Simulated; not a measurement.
# BP (zinc blende): phonons, part 2 of 4

Aim: for BP (zinc blende), 7 runs in a chain (phonons).

DFT PBEsol, scalar-relativistic, plane waves, PAW. Earlier steps stand in the parts before.

**4. Phonons: volume × 0.96**

input.yaml

```yaml
crystal:
  lattice:
    - [0.0, 2.2368543514, 2.2368543514]
    - [2.2368543514, 0.0, 2.2368543514]
    - [2.2368543514, 2.2368543514, 0.0]
  atoms:
    - { symbol: B, position: [0.0, 0.0, 0.0] }
    - { symbol: P, position: [0.25, 0.25, 0.25] }
scf:
  occupations: { method: fixed }
output: {}
hamiltonian:
  xc: pbesol
basis:
  ecutwfc: 520
kpoints:
  mp_grid: { grid: [10, 10, 10] }
phonons:
  method: dfpt
  dielectric: true
  eigenvectors: false
  rigid_motions: translations
```

Command:

```bash
$ dft run input.yaml --threads 1 --pin off --max-ram 2867MiB --backend cpu --events-out ev --progress --plain --runs-dir out
```

Standard output:

```text
Engine: dft, x86_64-unknown-linux-gnu
Pseudopotentials: kind: paw
Pseudopotential: B, paw, valence charge 3, recommended cutoff 420 eV (normal), B.paw
Pseudopotential: P, paw, valence charge 5, recommended cutoff 420 eV (normal), P.paw
Functional definition: PBEsol
  exchange = pbesol_x
  correlation = pbesol_c
Crystal: 2 atoms, lattice volume = 22.384 Å³
Basis set: ecut = 520 eV, 609 PW (Γ), exchange–correlation on 48×48×48 points (8 copies of the dense FFT grid, shifted against one another)
Bands: 8, of which v1, the nominal top of the filled ones, is band 4 counted from 1 (3 counted from 0)
Symmetry: 24 space group operations
k-points: 171 of 1000 (irreducible under 4 space group operations, time reversal used)
Non-local potential: B, projectors of the file, l = 0: 2, l = 1: 2, l = 2: 1
Non-local potential: P, projectors of the file, l = 0: 2, l = 1: 2, l = 2: 2
PAW form: soft (Blöchl's): semilocal exchange-correlation on the pseudo side does not see the compensation charge
PAW frozen core: B, regenerated for the run's functional, and the local potential with it (the file was generated under x = pbe(κ = 0.804, μ = 0.2195149727645171), c = pbe(β = 0.06672455060314922))
PAW frozen core: P, regenerated for the run's functional, and the local potential with it (the file was generated under x = pbe(κ = 0.804, μ = 0.2195149727645171), c = pbe(β = 0.06672455060314922))
PAW one-centre angular grid: B, 110 points (default); XC on 64 Gauss nodes
PAW one-centre angular grid: P, 110 points (default); XC on 64 Gauss nodes
Initial density: superposition of atomic densities (neutral atoms: chi_scale 0, normalization atom), corrected by the library's trained network
Initial wavefunctions: pseudopotential atomic-orbital guess
Functional: x = pbesol(κ = 0.804, μ = 0.12345679012345678), c = pbesol(β = 0.046)
SCF iter   1: F=—  HF=-893.580610 eV  |F-HF|=—  |Δ(HF+E_count)|=         —  Δρ=4.77e-3  dr2=5.98e-3  ethr=1.77e-3  ⟨swp⟩=5.1  Hψ=10048  notcnv=0  defer=322
preconditioner: auto → none  [insulator: Δε(μ)=1.043 eV  Ē_g=13.064 eV  n_scr=0 (ndim 8)  ℏωp=22.2 eV  f_vac=0.000  ε∞_Penn≈3.9]
SCF iter   2: F=—  HF=-893.579173 eV  |F-HF|=—  |Δ(HF+E_count)|=   1.44e-3  Δρ=1.70e-3  dr2=6.68e-4  ethr=7.47e-5  ⟨swp⟩=2.4  Hψ=3324  notcnv=0  defer=327
SCF iter   3: F=—  HF=-893.579017 eV  |F-HF|=—  |Δ(HF+E_count)|=   1.56e-4  Δρ=5.66e-4  dr2=6.01e-5  ethr=8.36e-6  ⟨swp⟩=3.0  Hψ=2418  notcnv=0  defer=327
SCF iter   4: F=—  HF=-893.579017 eV  |F-HF|=—  |Δ(HF+E_count)|=   3.47e-8  Δρ=1.29e-4  dr2=1.87e-6  ethr=7.51e-7  ⟨swp⟩=2.0  Hψ=2052  notcnv=0  defer=297
SCF iter   5: F=—  HF=-893.579019 eV  |F-HF|=—  |Δ(HF+E_count)|=   1.45e-6  Δρ=2.90e-5  dr2=2.35e-7  ethr=2.34e-8  ⟨swp⟩=2.5  Hψ=2050  notcnv=0  defer=269
SCF iter   6: F=—  HF=-893.579018 eV  |F-HF|=—  |Δ(HF+E_count)|=   4.01e-7  Δρ=8.73e-6  dr2=2.02e-8  ethr=2.93e-9  ⟨swp⟩=2.0  Hψ=1922  notcnv=0  defer=263
SCF iter   7: F=-893.579018 eV  HF=-893.579018 eV  |F-HF|=1.97e-11  |Δ(HF+E_count)|=   6.30e-9  Δρ=3.16e-7  dr2=2.54e-11  ethr=1.25e-12  ⟨swp⟩=10.3  Hψ=11476  notcnv=0
SCF 1 converged in 7 iterations: F = -893.579018 eV  dr2 = 2.54e-11
NSCF: frozen V_eff on 17 k-points
DFPT response loops at Γ: preconditioner auto → none (the input reference at scf.mixing.eps_inf says where Resta's filter doesn't serve); β = 0.50; Broyden in place of MSR1
── the response to a field inside a basis, on 10×10×10 k-points: an SCF that follows is theirs, and a resumed run solves both again ──
Bands: 5, of which v1, the nominal top of the filled ones, is band 4 counted from 1 (3 counted from 0)
k-points: 110 of 1000 (irreducible under 6 space group operations, time reversal used)
Initial density: handed on by an earlier stage of this run
Initial wavefunctions: pseudopotential atomic-orbital guess (no wavefunctions were taken with the density)
Eigensolver: Dense (110 Hₖ)
SCF iter   1: F=—  HF=-893.578842 eV  |F-HF|=—  |Δ(HF+E_count)|=         —  Δρ=4.95e-5  dr2=1.40e-7  ethr=1.00e-1
preconditioner: auto → none  [insulator: Δε(μ)=1.299 eV  Ē_g=10.022 eV  n_scr=0 (ndim 8)  ℏωp=22.2 eV  f_vac=0.000  ε∞_Penn≈5.9]
SCF iter   2: F=-893.578843 eV  HF=-893.578843 eV  |F-HF|=7.32e-8  |Δ(HF+E_count)|=   1.98e-7  Δρ=2.47e-5  dr2=2.67e-8  ethr=1.75e-9
SCF 1 converged in 2 iterations: F = -893.578843 eV  dr2 = 2.67e-8
DFPT response loops at Γ: mixed as the last ones told, above
WARN: field response: ε∞ stands inside a basis, on 10×10×10 points; the force constants stand on the 10×10×10 k-mesh, whose period is 13.95 times the interband length at k = (0.0000, 0.0000, 0.0000), direct gap 3.430 eV, under 14: take them and everything formed from them as unconverged, and compare with a denser kpoints.mp_grid
SCF converged after 7 iterations
Free energy (F): -893.579018 eV
Harris-Foulkes:  -893.579018 eV  (|F-HF|=1.97e-11)
Internal energy: -893.579018 eV  (E = F + TS)
E sigma→0 (E₀):  -893.579018 eV
Fermi energy:    9.816013 eV
--- Per-component energies (eV) ---
  E_band       = 25.082281
  E_kinetic    = 123.563411
  E_local      = -64.684465  (includes V_loc(G=0)·N_el)
  E_nonlocal   = 45.525727
  E_hartree    = 16.216026
  E_xc         = -94.924913
  E_vxc        = -101.299398  (∫ρ·V_xc dr)
  E_paw        = -629.741317  (= ΣΔE_a)
  E_vpaw       = -10.455049  (= ΣTr[D̂ρ^β])
  E_aug_tail   = -0.000001  (compensation charges beyond the density's cutoff)
  E_ewald      = -289.594293
  E_core_change = 0.060807  (= ΣΔE_core)
  E_smearing   = -0.000000  (= −TS)
  E_closure    = 0.000000  (closes the sum)
  Σ components = -893.579018   (vs F -893.579018, Δ=0.00e0)
--- Band table (eV; the first three rows and the last of 171) ---
  k-point 0: bands = ["-6.0561", "9.8160", "9.8160", "9.8160", "13.2462", "13.2462", "13.2462", "17.8124"]
  k-point 1: bands = ["-5.8691", "8.4753", "9.5083", "9.5083", "13.6710", "13.6710", "13.7175", "18.2849"]
  k-point 2: bands = ["-5.3146", "6.0593", "8.9297", "8.9297", "13.9783", "14.4028", "14.4028", "19.2956"]
  k-point 170: bands = ["-0.9712", "1.6355", "3.6250", "4.8916", "14.6100", "16.0858", "17.7272", "18.3484"]
--- Phonons (Γ-DFPT): 2 representative perturbations + reference, on 171 of 1000 k-points (Σ response iterations 6) ---
  k mesh reduced under 4 symmetry operations, with k and −k counted as one. Each operation leaves every solved perturbation unchanged. A smaller set is not considered because the run solves the response to a homogeneous field
  ASR residual: 1.885e-4 → 0.000e0 eV/Å²; symmetrization residual: 4.568e-7 eV/Å²
  ASR residual per site (eV/Å²): 7.86e-5 1.88e-4
  Γ frequencies (cm⁻¹): 0.00 0.00 0.00 836.87 836.87 836.87
  ε∞ (high-frequency dielectric tensor):
        9.291854    -0.000000    -0.000000
       -0.000000     9.291854     0.000000
       -0.000000     0.000000     9.291854
  ε⁰ (static dielectric tensor: ions relaxed, cell fixed):
        9.464687    -0.000000    -0.000000
       -0.000000     9.464687     0.000000
       -0.000000     0.000000     9.464687
  ε⁰ − ε∞ (ionic part):
        0.172833     0.000000     0.000000
        0.000000     0.172833    -0.000000
        0.000000    -0.000000     0.172833
  softest optical mode at Γ: 836.87 cm⁻¹; the repairs (sum rule, projections) moved no ω² at Γ by more than (1.43 cm⁻¹)²
  Born effective charges Z* (e; rows j = field, columns β = displacement):
    site 0:
        -0.66426   -0.00000   -0.00000
        -0.00000   -0.66426   -0.00000
        -0.00000   -0.00000   -0.66426
    site 1:
         0.66426    0.00000    0.00000
         0.00000    0.66426    0.00000
         0.00000    0.00000    0.66426
  Z* charge neutrality: 2.789e-5 e pre-enforcement
  solved inside a basis spanned on kpoints, on 10×10×10 k-points, its susceptibility summed on 14×14×14: ε∞ is read to err by 2.7e-2, Z* by 5.4e-3 e (field_mesh: kpoints solves on kpoints); Z* is corrected for what the basis lacks
  optical modes at Γ without the LO–TO term, one row a degenerate level:
      ω (cm⁻¹)  modes    IR ((D/Å)²/amu)
        836.87      3             3.8111
  optical modes at Γ + LO–TO along q̂ = [1.0000, 0.0000, 0.0000]:
      ω (cm⁻¹)  modes    IR ((D/Å)²/amu)
        836.87      2             2.5407
        844.62      1             1.2704
  optical modes at Γ + LO–TO along q̂ = [0.0000, 1.0000, 0.0000]:
      ω (cm⁻¹)  modes    IR ((D/Å)²/amu)
        836.87      2             2.5407
        844.62      1             1.2704
  optical modes at Γ + LO–TO along q̂ = [0.0000, 0.0000, 1.0000]:
      ω (cm⁻¹)  modes    IR ((D/Å)²/amu)
        836.87      2             2.5407
        844.62      1             1.2704
```

Wall time 23 s (1 thread of Intel Xeon at 2.30GHz, shared host); peak memory 0.5 GiB.

The optical modes at Γ, the three translations left out and without the macroscopic field of LO modes (i: imaginary):

| cm⁻¹ | THz | modes | IR intensity ((D/Å)²/amu) |
| --- | --- | --- | --- |
| 837 | 25.09 | 3 | 3.81 |

Diagonal Born charges in e, distinct sites:

| atom | Z*xx | Z*yy | Z*zz | mean |
| --- | --- | --- | --- | --- |
| B1 | -0.66 | -0.66 | -0.66 | -0.66 |
| P2 | 0.66 | 0.66 | 0.66 | 0.66 |

Each polar mode adds Δε = (4.92064×10⁷/V)·S/ν² along x (S its oscillator strength in e²/amu, ν in cm⁻¹, V = 22.38 Å³):

| ν (cm⁻¹) | S_xx | Δε |
| --- | --- | --- |
| 836.9 | 0.0551 | 0.17 |

The sum is 0.17; with ε∞,xx = 9.29 that makes 9.46, and the run's static tensor has 9.46.

For a wave vector along x the longitudinal modes lie at 845 cm⁻¹. The Lyddane–Sachs–Teller product Π(ν_LO/ν_TO)² = 1.02 matches ε0/ε∞ = 1.02.

**5. Phonons: volume × 0.92**

Changes to input.yaml since step 4:

```diff
@@ -2,5 +2,5 @@
   lattice:
-    - [0.0, 2.2368543514, 2.2368543514]
-    - [2.2368543514, 0.0, 2.2368543514]
-    - [2.2368543514, 2.2368543514, 0.0]
+    - [0.0, 2.2053451635, 2.2053451635]
+    - [2.2053451635, 0.0, 2.2053451635]
+    - [2.2053451635, 2.2053451635, 0.0]
   atoms:
```

Command:

```bash
$ dft run input.yaml --threads 1 --pin off --max-ram 2867MiB --backend cpu --events-out ev --progress --plain --runs-dir out
```

Standard output:

```text
Engine: dft, x86_64-unknown-linux-gnu
Pseudopotentials: kind: paw
Pseudopotential: B, paw, valence charge 3, recommended cutoff 420 eV (normal), B.paw
Pseudopotential: P, paw, valence charge 5, recommended cutoff 420 eV (normal), P.paw
Functional definition: PBEsol
  exchange = pbesol_x
  correlation = pbesol_c
Crystal: 2 atoms, lattice volume = 21.452 Å³
Basis set: ecut = 520 eV, 561 PW (Γ), exchange–correlation on 48×48×48 points (8 copies of the dense FFT grid, shifted against one another)
Bands: 8, of which v1, the nominal top of the filled ones, is band 4 counted from 1 (3 counted from 0)
Symmetry: 24 space group operations
k-points: 171 of 1000 (irreducible under 4 space group operations, time reversal used)
Non-local potential: B, projectors of the file, l = 0: 2, l = 1: 2, l = 2: 1
Non-local potential: P, projectors of the file, l = 0: 2, l = 1: 2, l = 2: 2
PAW form: soft (Blöchl's): semilocal exchange-correlation on the pseudo side does not see the compensation charge
PAW frozen core: B, regenerated for the run's functional, and the local potential with it (the file was generated under x = pbe(κ = 0.804, μ = 0.2195149727645171), c = pbe(β = 0.06672455060314922))
PAW frozen core: P, regenerated for the run's functional, and the local potential with it (the file was generated under x = pbe(κ = 0.804, μ = 0.2195149727645171), c = pbe(β = 0.06672455060314922))
PAW one-centre angular grid: B, 110 points (default); XC on 64 Gauss nodes
PAW one-centre angular grid: P, 110 points (default); XC on 64 Gauss nodes
Initial density: superposition of atomic densities (neutral atoms: chi_scale 0, normalization atom), corrected by the library's trained network
Initial wavefunctions: pseudopotential atomic-orbital guess
Functional: x = pbesol(κ = 0.804, μ = 0.12345679012345678), c = pbesol(β = 0.046)
SCF iter   1: F=—  HF=-893.523687 eV  |F-HF|=—  |Δ(HF+E_count)|=         —  Δρ=5.08e-3  dr2=6.12e-3  ethr=1.77e-3  ⟨swp⟩=4.9  Hψ=9988  notcnv=0  defer=318
preconditioner: auto → none  [insulator: Δε(μ)=0.983 eV  Ē_g=13.388 eV  n_scr=0 (ndim 8)  ℏωp=22.7 eV  f_vac=0.000  ε∞_Penn≈3.9]
SCF iter   2: F=—  HF=-893.522173 eV  |F-HF|=—  |Δ(HF+E_count)|=   1.51e-3  Δρ=1.81e-3  dr2=6.84e-4  ethr=7.65e-5  ⟨swp⟩=2.3  Hψ=3278  notcnv=0  defer=331
SCF iter   3: F=—  HF=-893.522022 eV  |F-HF|=—  |Δ(HF+E_count)|=   1.51e-4  Δρ=5.82e-4  dr2=5.83e-5  ethr=8.56e-6  ⟨swp⟩=3.0  Hψ=2405  notcnv=0  defer=331
SCF iter   4: F=—  HF=-893.522021 eV  |F-HF|=—  |Δ(HF+E_count)|=   1.49e-6  Δρ=1.41e-4  dr2=1.96e-6  ethr=7.29e-7  ⟨swp⟩=2.0  Hψ=2052  notcnv=0  defer=297
SCF iter   5: F=—  HF=-893.522022 eV  |F-HF|=—  |Δ(HF+E_count)|=   1.25e-6  Δρ=2.95e-5  dr2=2.26e-7  ethr=2.45e-8  ⟨swp⟩=2.7  Hψ=2160  notcnv=0  defer=279
SCF iter   6: F=—  HF=-893.522022 eV  |F-HF|=—  |Δ(HF+E_count)|=   7.23e-8  Δρ=7.49e-6  dr2=1.37e-8  ethr=2.83e-9  ⟨swp⟩=2.0  Hψ=1968  notcnv=0  defer=273
SCF iter   7: F=-893.522022 eV  HF=-893.522022 eV  |F-HF|=1.01e-11  |Δ(HF+E_count)|=   4.31e-9  Δρ=2.33e-7  dr2=1.36e-11  ethr=1.25e-12  ⟨swp⟩=9.3  Hψ=10935  notcnv=0
SCF 1 converged in 7 iterations: F = -893.522022 eV  dr2 = 1.36e-11
NSCF: frozen V_eff on 23 k-points
DFPT response loops at Γ: preconditioner auto → none (the input reference at scf.mixing.eps_inf says where Resta's filter doesn't serve); β = 0.50; Broyden in place of MSR1
── the response to a field inside a basis, on 10×10×10 k-points: an SCF that follows is theirs, and a resumed run solves both again ──
Bands: 5, of which v1, the nominal top of the filled ones, is band 4 counted from 1 (3 counted from 0)
k-points: 110 of 1000 (irreducible under 6 space group operations, time reversal used)
Initial density: handed on by an earlier stage of this run
Initial wavefunctions: pseudopotential atomic-orbital guess (no wavefunctions were taken with the density)
Eigensolver: Dense (110 Hₖ)
SCF iter   1: F=—  HF=-893.521857 eV  |F-HF|=—  |Δ(HF+E_count)|=         —  Δρ=5.18e-5  dr2=1.51e-7  ethr=1.00e-1
preconditioner: auto → none  [insulator: Δε(μ)=1.243 eV  Ē_g=10.214 eV  n_scr=0 (ndim 8)  ℏωp=22.7 eV  f_vac=0.000  ε∞_Penn≈5.9]
SCF iter   2: F=-893.521857 eV  HF=-893.521857 eV  |F-HF|=7.43e-8  |Δ(HF+E_count)|=   1.99e-7  Δρ=2.57e-5  dr2=2.78e-8  ethr=1.89e-9
SCF 1 converged in 2 iterations: F = -893.521857 eV  dr2 = 2.78e-8
DFPT response loops at Γ: mixed as the last ones told, above
WARN: field response: ε∞ stands inside a basis, on 10×10×10 points; the force constants stand on the 10×10×10 k-mesh, whose period is 13.96 times the interband length at k = (0.0000, 0.0000, 0.0000), direct gap 3.506 eV, under 14: take them and everything formed from them as unconverged, and compare with a denser kpoints.mp_grid
SCF converged after 7 iterations
Free energy (F): -893.522022 eV
Harris-Foulkes:  -893.522022 eV  (|F-HF|=1.01e-11)
Internal energy: -893.522022 eV  (E = F + TS)
E sigma→0 (E₀):  -893.522022 eV
Fermi energy:    10.422821 eV
--- Per-component energies (eV) ---
  E_band       = 28.584346
  E_kinetic    = 125.835086
  E_local      = -61.718647  (includes V_loc(G=0)·N_el)
  E_nonlocal   = 45.867079
  E_hartree    = 15.720450
  E_xc         = -95.684878
  E_vxc        = -102.270775  (∫ρ·V_xc dr)
  E_paw        = -629.870004  (= ΣΔE_a)
  E_vpaw       = -10.569301  (= ΣTr[D̂ρ^β])
  E_aug_tail   = -0.000001  (compensation charges beyond the density's cutoff)
  E_ewald      = -293.731913
  E_core_change = 0.060807  (= ΣΔE_core)
  E_smearing   = -0.000000  (= −TS)
  E_closure    = -0.000000  (closes the sum)
  Σ components = -893.522022   (vs F -893.522022, Δ=0.00e0)
--- Band table (eV; the first three rows and the last of 171) ---
  k-point 0: bands = ["-5.8424", "10.4228", "10.4228", "10.4228", "13.9293", "13.9293", "13.9293", "19.0871"]
  k-point 1: bands = ["-5.6490", "9.0504", "10.1048", "10.1048", "14.3689", "14.3689", "14.4396", "19.5082"]
  k-point 2: bands = ["-5.0748", "6.5698", "9.5094", "9.5094", "14.7710", "15.1145", "15.1145", "20.3672"]
  k-point 170: bands = ["-0.5122", "2.0471", "3.9920", "5.2887", "15.2159", "16.8473", "18.5494", "19.2129"]
--- Phonons (Γ-DFPT): 2 representative perturbations + reference, on 171 of 1000 k-points (Σ response iterations 6) ---
  k mesh reduced under 4 symmetry operations, with k and −k counted as one. Each operation leaves every solved perturbation unchanged. A smaller set is not considered because the run solves the response to a homogeneous field
  ASR residual: 1.152e-4 → 0.000e0 eV/Å²; symmetrization residual: 5.283e-7 eV/Å²
  ASR residual per site (eV/Å²): 6.34e-5 1.15e-4
  Γ frequencies (cm⁻¹): 0.00 0.00 0.00 873.01 873.01 873.01
  ε∞ (high-frequency dielectric tensor):
        9.286854     0.000000     0.000000
        0.000000     9.286854     0.000000
        0.000000     0.000000     9.286854
  ε⁰ (static dielectric tensor: ions relaxed, cell fixed):
        9.530759     0.000000     0.000000
        0.000000     9.530759     0.000000
        0.000000     0.000000     9.530759
  ε⁰ − ε∞ (ionic part):
        0.243906     0.000000     0.000000
        0.000000     0.243906    -0.000000
        0.000000    -0.000000     0.243906
  softest optical mode at Γ: 873.01 cm⁻¹; the repairs (sum rule, projections) moved no ω² at Γ by more than (1.29 cm⁻¹)²
  Born effective charges Z* (e; rows j = field, columns β = displacement):
    site 0:
        -0.80585   -0.00000    0.00000
        -0.00000   -0.80585   -0.00000
        -0.00000   -0.00000   -0.80585
    site 1:
         0.80585    0.00000   -0.00000
         0.00000    0.80585    0.00000
         0.00000    0.00000    0.80585
  Z* charge neutrality: 1.779e-5 e pre-enforcement
  solved inside a basis spanned on kpoints, on 10×10×10 k-points, its susceptibility summed on 14×14×14: ε∞ is read to err by 2.7e-2, Z* by 5.4e-3 e (field_mesh: kpoints solves on kpoints); Z* is corrected for what the basis lacks
  optical modes at Γ without the LO–TO term, one row a degenerate level:
      ω (cm⁻¹)  modes    IR ((D/Å)²/amu)
        873.01      3             5.6089
  optical modes at Γ + LO–TO along q̂ = [1.0000, 0.0000, 0.0000]:
      ω (cm⁻¹)  modes    IR ((D/Å)²/amu)
        873.01      2             3.7393
        884.40      1             1.8696
  optical modes at Γ + LO–TO along q̂ = [0.0000, 1.0000, 0.0000]:
      ω (cm⁻¹)  modes    IR ((D/Å)²/amu)
        873.01      2             3.7393
        884.40      1             1.8696
  optical modes at Γ + LO–TO along q̂ = [0.0000, 0.0000, 1.0000]:
      ω (cm⁻¹)  modes    IR ((D/Å)²/amu)
        873.01      2             3.7393
        884.40      1             1.8696
```

It took 26 s on 1 thread of Intel Xeon at 2.30GHz, shared host; peak memory 0.49 GiB.

The optical modes at Γ, the three translations left out and without the macroscopic field of LO modes (i: imaginary):

| cm⁻¹ | THz | modes | IR intensity ((D/Å)²/amu) |
| --- | --- | --- | --- |
| 873 | 26.17 | 3 | 5.61 |

Diagonal Born charges in e, distinct sites:

| atom | Z*xx | Z*yy | Z*zz | mean |
| --- | --- | --- | --- | --- |
| B1 | -0.81 | -0.81 | -0.81 | -0.81 |
| P2 | 0.81 | 0.81 | 0.81 | 0.81 |

Each polar mode adds Δε = (4.92064×10⁷/V)·S/ν² along x (S its oscillator strength in e²/amu, ν in cm⁻¹, V = 21.45 Å³):

| ν (cm⁻¹) | S_xx | Δε |
| --- | --- | --- |
| 873.0 | 0.0810 | 0.24 |

The sum is 0.24; with ε∞,xx = 9.29 that makes 9.53, and the run's static tensor has 9.53.

For a wave vector along x the longitudinal modes lie at 884 cm⁻¹. The Lyddane–Sachs–Teller product Π(ν_LO/ν_TO)² = 1.03 matches ε0/ε∞ = 1.03.

(Part 2 of 4 ends here.)
